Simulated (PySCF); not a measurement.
# IrCl₆ (-3): ligand-field states, part 3 of 3

PySCF 2.14.0. Atoms count from 0. Earlier steps stand in the parts before.

## 8. Ligand-field states: state-averaged CASSCF (bond length × 1.09) in water

What the job is given:

```
{"job": {"kind": "lf", "basis": {"metal": "x2c-TZVPall", "ligand": "x2c-SVPall"}, "nevpt": true, "solvent": "water", "reuse": true}, "charge": -3, "metal": "Ir", "open_shell": "d6"}
Ir     0.000000     0.000000     0.000000
Cl     0.000000     0.000000     2.605100
Cl     0.000000     0.000000    -2.605100
Cl     2.605100     0.000000     0.000000
Cl    -2.605100     0.000000     0.000000
Cl     0.000000     2.605100     0.000000
Cl    -0.000000    -2.605100     0.000000
```

Method: state-averaged CASSCF of the metal d shell, SC-NEVPT2 on the averaged canonical orbitals, state-interaction spin-orbit coupling.

The program printed:

```text
basis functions 189, electrons 182, active (6e, 5o)
start from the orbitals of the previous structure
stage 1: DIIS on the effective Fock matrix, level shift 0.30
cycle   1  E = -20591.1641266176  dE = -2.059e+04  max|g| = 1.881e+01
cycle   2  E = -20591.5698941740  dE = -4.058e-01  max|g| = 1.535e-01
cycle   3  E = -20591.5887203266  dE = -1.883e-02  max|g| = 5.388e-02
cycle   4  E = -20591.5914539763  dE = -2.734e-03  max|g| = 3.429e-02
cycle   5  E = -20591.5927219262  dE = -1.268e-03  max|g| = 2.183e-02
cycle   6  E = -20591.5931056253  dE = -3.837e-04  max|g| = 9.819e-03
cycle   7  E = -20591.5932197394  dE = -1.141e-04  max|g| = 6.691e-03
cycle   8  E = -20591.5933442689  dE = -1.245e-04  max|g| = 3.848e-03
cycle   9  E = -20591.5933592610  dE = -1.499e-05  max|g| = 2.456e-03
cycle  10  E = -20591.5933632847  dE = -4.024e-06  max|g| = 1.406e-03
cycle  11  E = -20591.5933647095  dE = -1.425e-06  max|g| = 7.772e-04
cycle  12  E = -20591.5933651925  dE = -4.829e-07  max|g| = 4.394e-04
cycle  13  E = -20591.5933653845  dE = -1.920e-07  max|g| = 3.468e-04
cycle  14  E = -20591.5933655404  dE = -1.559e-07  max|g| = 2.951e-04
cycle  15  E = -20591.5933656227  dE = -8.236e-08  max|g| = 2.554e-04
cycle  16  E = -20591.5933656503  dE = -2.756e-08  max|g| = 2.404e-04
cycle  17  E = -20591.5933656904  dE = -4.012e-08  max|g| = 2.114e-04
cycle  18  E = -20591.5933657013  dE = -1.087e-08  max|g| = 1.783e-04
cycle  19  E = -20591.5933657057  dE = -4.373e-09  max|g| = 2.029e-04
cycle  20  E = -20591.5933657188  dE = -1.317e-08  max|g| = 1.911e-04
cycle  21  E = -20591.5933657255  dE = -6.647e-09  max|g| = 1.784e-04
cycle  22  E = -20591.5933657282  dE = -2.739e-09  max|g| = 1.658e-04
cycle  23  E = -20591.5933657295  dE = -1.291e-09  max|g| = 1.425e-04
cycle  24  E = -20591.5933657001  dE =  2.942e-08  max|g| = 1.950e-04
cycle  25  E = -20591.5933655909  dE =  1.092e-07  max|g| = 3.035e-04
cycle  26  E = -20591.5933652757  dE =  3.152e-07  max|g| = 4.617e-04
cycle  27  E = -20591.5933644818  dE =  7.939e-07  max|g| = 6.176e-04
cycle  28  E = -20591.5933624352  dE =  2.047e-06  max|g| = 1.129e-03
stage 2: quasi-Newton rotations from the point of smallest gradient
cycle  30  E = -20591.5933658172  dE = -8.766e-08  max|g| = 1.230e-04
cycle  31  E = -20591.5933658372  dE = -2.004e-08  max|g| = 5.820e-05
cycle  32  E = -20591.5933658414  dE = -4.227e-09  max|g| = 1.060e-05
cycle  33  E = -20591.5933658415  dE = -9.459e-11  max|g| = 3.269e-06
converged average energy = -20591.5933658415

 mult deg   label        CASSCF/cm-1   NEVPT2/cm-1
   1   1   1A1g                0.0           0.0
   3   3   3T1g             5723.4       13001.5
   3   3   3T2g             9615.0       16980.9
   1   3   1T1g            11423.6       18310.1
   5   3   5T2g             4778.2       18790.2
   1   3   1T2g            18897.5       26037.5
   3   3   3T1g            18176.3       30509.9
   3   3   3T2g            19176.2       31392.5
   3   3   3T1g            22131.4       34481.9
   3   3   3T2g            23919.5       34522.8
   3   2   3Eg             22452.5       35005.0
   5   2   5Eg             18578.9       36562.6
   1   3   1T2g            25868.9       36958.2
   1   2   1Eg             25926.4       37598.1
   1   1   1A1g            27050.8       38589.2
   1   3   1T1g            30654.2       42181.2
   1   3   1T2g            31993.5       42286.6
   1   1   1A2g            31330.1       43067.7
   3   1   3A2g            30926.0       44619.8
   3   3   3T1g            33010.8       45855.0
   3   2   3Eg             32884.4       48934.3
   1   2   1Eg             38081.6       49867.1
   3   3   3T1g            36679.2       49991.3
   3   3   3T2g            36458.1       52216.2
   1   3   1T2g            39409.7       52655.4
   3   1   3A1g            36923.7       52887.9
   3   2   3Eg             39804.1       54277.1
   1   2   1Eg             42544.4       54930.3
   1   3   1T2g            46156.6       56667.8
   1   1   1A2g            43620.6       57757.9
   3   1   3A2g            47330.2       58116.6
   1   1   1A1g            44328.1       58122.9
   1   3   1T1g            46042.0       59499.4
   3   3   3T2g            52541.1       64630.1
   3   3   3T1g            51555.9       65536.1
   1   2   1Eg             61194.4       66792.7
   1   1   1A1g            60530.2       69029.7
   1   3   1T1g            59065.3       70392.4
   1   3   1T2g            55255.7       70530.4
   3   3   3T1g            57777.2       72194.0
   1   2   1Eg             66697.7       81787.3
   1   3   1T2g            74853.6       84138.3
   1   1   1A1g            90850.5       96917.2

spin-orbit levels / cm-1
      0.00  x1  1A1g 0.77 3T1g 0.20
  10990.99  x2  3T1g 0.57 3T2g 0.21 5T2g 0.16
  12112.15  x3  3T2g 0.32 3T1g 0.30 5T2g 0.18
  12250.47  x3  3T1g 0.74 5T2g 0.13 3T2g 0.04
  17072.61  x1  3T1g 0.37 5T2g 0.36 1A1g 0.18
  17598.31  x3  3T1g 0.42 3T2g 0.25 5T2g 0.20
  17759.79  x3  5T2g 0.74 3T2g 0.15 3T1g 0.05
  19216.14  x2  3T2g 0.45 3T1g 0.34 5T2g 0.11
  21193.91  x3  5T2g 0.54 1T1g 0.39 3T1g 0.04
  22441.28  x1  3T2g 0.90 3T2g 0.06
  22493.92  x3  3T2g 0.74 5T2g 0.17
  23203.75  x2  5T2g 0.67 3T2g 0.25
  24195.65  x3  3T2g 0.34 5T2g 0.30 1T1g 0.24
  25107.52  x3  5T2g 0.80 3T1g 0.09 1T2g 0.03
  25835.96  x3  5T2g 0.64 3T1g 0.24 3T1g 0.06
  26649.26  x1  5T2g 0.52 3T1g 0.26 3T1g 0.14
  27507.46  x3  1T2g 0.62 3T2g 0.14 3T1g 0.08
  29457.52  x2  3T1g 0.36 3T2g 0.17 3T2g 0.13
  31826.95  x1  3T1g 0.55 5Eg 0.20 1A1g 0.11
  32414.96  x3  3T2g 0.48 3T1g 0.38
  32497.58  x3  3T1g 0.44 3T2g 0.27 5Eg 0.14
  33723.75  x1  3T2g 0.48 3T2g 0.28 5Eg 0.23
  33820.17  x2  3T1g 0.37 3T2g 0.35 3T2g 0.11
  33947.76  x3  5Eg 0.21 3T2g 0.18 3T1g 0.16
  34600.94  x3  3T2g 0.41 3T1g 0.21 5Eg 0.12
  34990.32  x3  3T1g 0.27 1T2g 0.24 3T2g 0.14
```

Run time: 37 s. Hardware: 1 thread of Arm Neoverse V2, shared host; peak memory 0.61 GiB.

Warnings kept with the result: strongly covalent, metal-shell active space is small for this complex.

From this job:

| quantity | value |
| --- | --- |
| spin-orbit constant ζ | 3701 cm⁻¹ |

Powder susceptibility:

| T (K) | χT (cm³ K/mol) | μ(eff) |
| --- | --- | --- |
| 2 | 0.000 | 0.05 |
| 20 | 0.003 | 0.16 |
| 100 | 0.015 | 0.35 |
| 300 | 0.047 | 0.61 |

## 9. Ligand field across the series

From the NEVPT2 states (cm⁻¹; the spread is that of the fitted one-electron ligand-field levels):

| step | setting | ground state | next state | orbital spread | Racah B | ζ | μ(eff), 300 K |
| --- | --- | --- | --- | --- | --- | --- | --- |
| 2 | as given | 1A1g | 3T1g at 20683 | 25440 | 617 | 3588 | 0.43 |
| 4 | bond length × 0.95 | 1A1g | 3T1g at 27104 | 31761 | 586 | 3482 | 0.33 |
| 5 | bond length × 0.98 | 1A1g | 3T1g at 23050 | 27784 | 607 | 3550 | 0.39 |
| 6 | bond length × 1.02 | 1A1g | 3T1g at 18582 | 23329 | 624 | 3620 | 0.46 |
| 7 | bond length × 1.05 | 1A1g | 3T1g at 15878 | 20575 | 631 | 3660 | 0.53 |
| 8 | bond length × 1.09 | 1A1g | 3T1g at 13002 | 17584 | 631 | 3701 | 0.61 |

## 10. Summary of results

This closing draws on all 3 parts.

```
                                                         quantity       value
   spin-orbit constant ζ (step 2, state-averaged CASSCF in water)   3588 cm⁻¹
ground multiplicity, μ(eff) at 300 K (step 2, 6 donors at 2.39 Å)  1, 0.43 μB
ground multiplicity, μ(eff) at 300 K (step 4, 6 donors at 2.27 Å)  1, 0.33 μB
ground multiplicity, μ(eff) at 300 K (step 5, 6 donors at 2.34 Å)  1, 0.39 μB
ground multiplicity, μ(eff) at 300 K (step 6, 6 donors at 2.44 Å)  1, 0.46 μB
ground multiplicity, μ(eff) at 300 K (step 7, 6 donors at 2.51 Å)  1, 0.53 μB
ground multiplicity, μ(eff) at 300 K (step 8, 6 donors at 2.61 Å)  1, 0.61 μB
```

What this shows: In step 2, χT goes from 0.00 at 2 K to 0.02 cm³ K/mol at 300 K: the ground level is non-magnetic, and only a small temperature-independent term remains. Step 3 is set aside: its active space failed the test for the metal's shell. The spread of the ligand-field levels runs from 17584 cm⁻¹ (bond length × 1.09) to 31761 cm⁻¹ (bond length × 0.95); μ(eff) at 300 K: 0.33 to 0.61 μB. The bonding is strongly covalent, and an active space of the metal's shell alone is small for it, so these values are rough.
